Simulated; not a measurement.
**One shape, several levels: SnSe (SMILES [Se][Sn])**

Wanted: a comparison of 6 runs (BLYP/STO-3G, wB97X/STO-3G, CCSDT(Q)/STO-3G, CCSD/STO-3G, CCSD(T)/STO-3G, UCCSD(T)/STO-3G) of SnSe. 

The results are computed with an electronic-structure code.

57 further runs of the same task are left out: 19 that didn't finish, 38 set aside as unsound or not needed.

## 1. The system as given

SnSe has 2 atoms, charge 0, and is taken as a singlet. As SMILES, `[Se][Sn]`. The Sn2–Se1 distance was set to 3.488 Å, away from the relaxed value.

Bond lengths: Se1–Sn2 3.488 Å.

## 2. A single-point energy at BLYP/STO-3G (run 1)

Input file input.yaml:

```yaml
crystal:
  periodic: [false, false, false]
  atoms:
    - {symbol: Se, position_ang: [0.000000, -0.000000, -1.156090]}
    - {symbol: Sn, position_ang: [-0.000000, 0.000000, 2.331810]}
basis:
  gaussian: {orbitals: STO-3G}
hamiltonian: {xc: {name: BLYP}}
accuracy: high
```

Command:

```sh
dft run input.yaml --threads 1 --pin off --max-ram 3480MiB --events-out events.jsonl --progress --plain --runs-dir runs
```

Log:

```text
Warning: RAYON_NUM_THREADS=1 ignored (pool sized by the plan → 1); use --threads N
Functional definition: BLYP
  name "BLYP"
  parameter beta = 0.0042
  parameter a = 0.04918
  parameter b = 0.132
  parameter c = 0.2533
  parameter d = 0.349
  exchange = b88_x(beta = beta)
  correlation = lyp_c(a = a, b = b, c = c, d = d)
669 factors; integrals over basis functions are off by at most 5.0e-9 eV
mean field evaluation 1: about -226921.8343 eV, gradient 2.5e1 eV
mean field evaluation 2: about -226820.2081 eV, gradient 3.3e1 eV
mean field evaluation 4: about -226921.5740 eV, gradient 2.4e1 eV
mean field evaluation 8: about -226936.9262 eV, gradient 1.3e-2 eV
mean field evaluation 16: about -226929.1168 eV, gradient 3.8e1 eV
mean field evaluation 32: about -226936.9020 eV, gradient 7.7e-9 eV
mean field evaluation 64: about -226932.0877 eV, gradient 5.1e-4 eV
mean field evaluation 96: about -226935.4714 eV, gradient 4.9e-2 eV
mean field -226936.90199283 eV, -8339.7773248794 hartree, gradient 4.7e-8 eV, S^2 0.000000; 6 other end points of the search recorded, 0 dependent functions left out
reference -226936.90203332 eV, -8339.7773263676 hartree; 42, 42 occupied and 3, 3 virtual orbitals, 669 factors
Total energy: -226936.90203332 eV, -8339.7773263676 hartree
```

Run time: 6.9 s. Hardware: 1 thread of Arm Neoverse V1, shared host; peak memory 0.1 GiB.

## 3. A single-point energy at wB97X/STO-3G (run 2)

Input file input.yaml:

```yaml
crystal:
  periodic: [false, false, false]
  atoms:
    - symbol: Se
      position_ang: [0.000000, -0.000000, -1.156090]
    - symbol: Sn
      position_ang: [-0.000000, 0.000000, 2.331810]
basis:
  gaussian:
    orbitals: STO-3G
hamiltonian:
  xc: {name: wB97X}
accuracy: high
```

Command:

```sh
dft run input.yaml --threads 1 --pin off --max-ram 3480MiB --events-out events.jsonl --progress --plain --runs-dir runs
```

Log, shortened:

```text
Warning: RAYON_NUM_THREADS=1 ignored (pool sized by the plan → 1); use --threads N
Functional definition: wB97X
  name "wB97X"
[...]
      + exact_x_lr(omega)
[...]
      + integral(e_c_pw_opposite_spin*poly(b97_u_opposite, 1, cos1, cos2, cos3, cos4))
669 factors; integrals over basis functions are off by at most 5.0e-9 eV
132 factors; integrals over basis functions are off by at most 1.7e-9 eV
[...]
mean field -226947.60937485 eV, -8340.1708139111 hartree, gradient 1.7e-8 eV, S^2 0.000000; 1 other end points of the search recorded, 0 dependent functions left out
reference -226947.60937325 eV, -8340.1708138523 hartree; 42, 42 occupied and 3, 3 virtual orbitals, 669 factors
Total energy: -226947.60937325 eV, -8340.1708138523 hartree
```

Run time: 11 s. Hardware: 1 thread of Arm Neoverse V1, shared host; peak memory 0.27 GiB.

Runs 3 to 5 aren't shown in full; the table further down has their settings and results.

## 4. A single-point energy at UCCSD(T)/STO-3G (run 6)

input.yaml, as its differences from that of step 3:

```diff
@@ -8,6 +8,6 @@
 basis:
-  gaussian:
-    orbitals: STO-3G
-hamiltonian:
-  xc: {name: wB97X}
+  gaussian: {orbitals: STO-3G}
+magnetization: {spin_polarized: true}
+correlation: {method: ccsd_t, frozen_orbitals: {Se: 9, Sn: 18}}
 accuracy: high
+scf: {omitted_lower_state_checks: [cluster_reference, increment]}
```

Command:

```sh
dft run input.yaml --threads 1 --pin off --max-ram 3480MiB --events-out events.jsonl --progress --plain --runs-dir runs
```

Log:

```text
Warning: RAYON_NUM_THREADS=1 ignored (pool sized by the plan → 1); use --threads N
[... 21 lines left out ...]
27 core orbitals not correlated: weight in the atoms' cores, before any rotation towards them, 1.000 or more for the frozen orbitals, at most 0.000 for the correlated occupied ones
[... 86 lines left out ...]
Total energy: -226855.36411796 eV, -8336.7808632463 hartree
Checks for a lower state left out: cluster_reference, increment
```

Wall time 16 s (1 thread of Arm Neoverse V1, shared host); peak memory 0.17 GiB.

## 5. The series

| run | level | frozen core orbitals | energy (Eh) | wall time |
| --- | --- | --- | --- | --- |
| 1 | BLYP/STO-3G | – | -8339.777326 | 6.9 s |
| 2 | wB97X/STO-3G | – | -8340.170814 | 11 s |
| 3 | CCSDT(Q)/STO-3G | 27 | -8336.691581 | 8.1 s |
| 4 | CCSD/STO-3G | 27 | -8336.690812 | 3.6 s |
| 5 | CCSD(T)/STO-3G | 27 | -8336.691061 | 3.6 s |
| 6 | UCCSD(T)/STO-3G | 27 | -8336.780863 | 16 s |

## 6. Outcome

| quantity | value |
| --- | --- |
| run 6: total energy | -8336.78086 Eh |
| run 6: correlation energy (27 core orbitals frozen) | -29.0 mEh |
| run 6: (T) correction | -0.71 mEh |
| run 6: ⟨S²⟩ of the reference determinant | 1.727 |
| run 6: T1 diagnostic | 0.042 |

In words: Totals of different functionals can't be ranked against each other. In runs 3, 4, 5 the log says that unrestricted orbitals would lower the reference, so the values rest on an unstable closed-shell determinant (other closed-shell runs at this shape may share the fault). In runs 1, 2, 3, 4, 5, 6 the basis is minimal, so the values are rough. In runs 1, 2, 3, 4, 5, 6 relativity is left out where basis or elements ask for it. Spin contamination of the reference: run 6 ⟨S²⟩ = 1.73. Where it is this large, the reference is a mixture of spin states, and values that rest on it are in doubt. All runs together took 49 s, the longest 16 s.
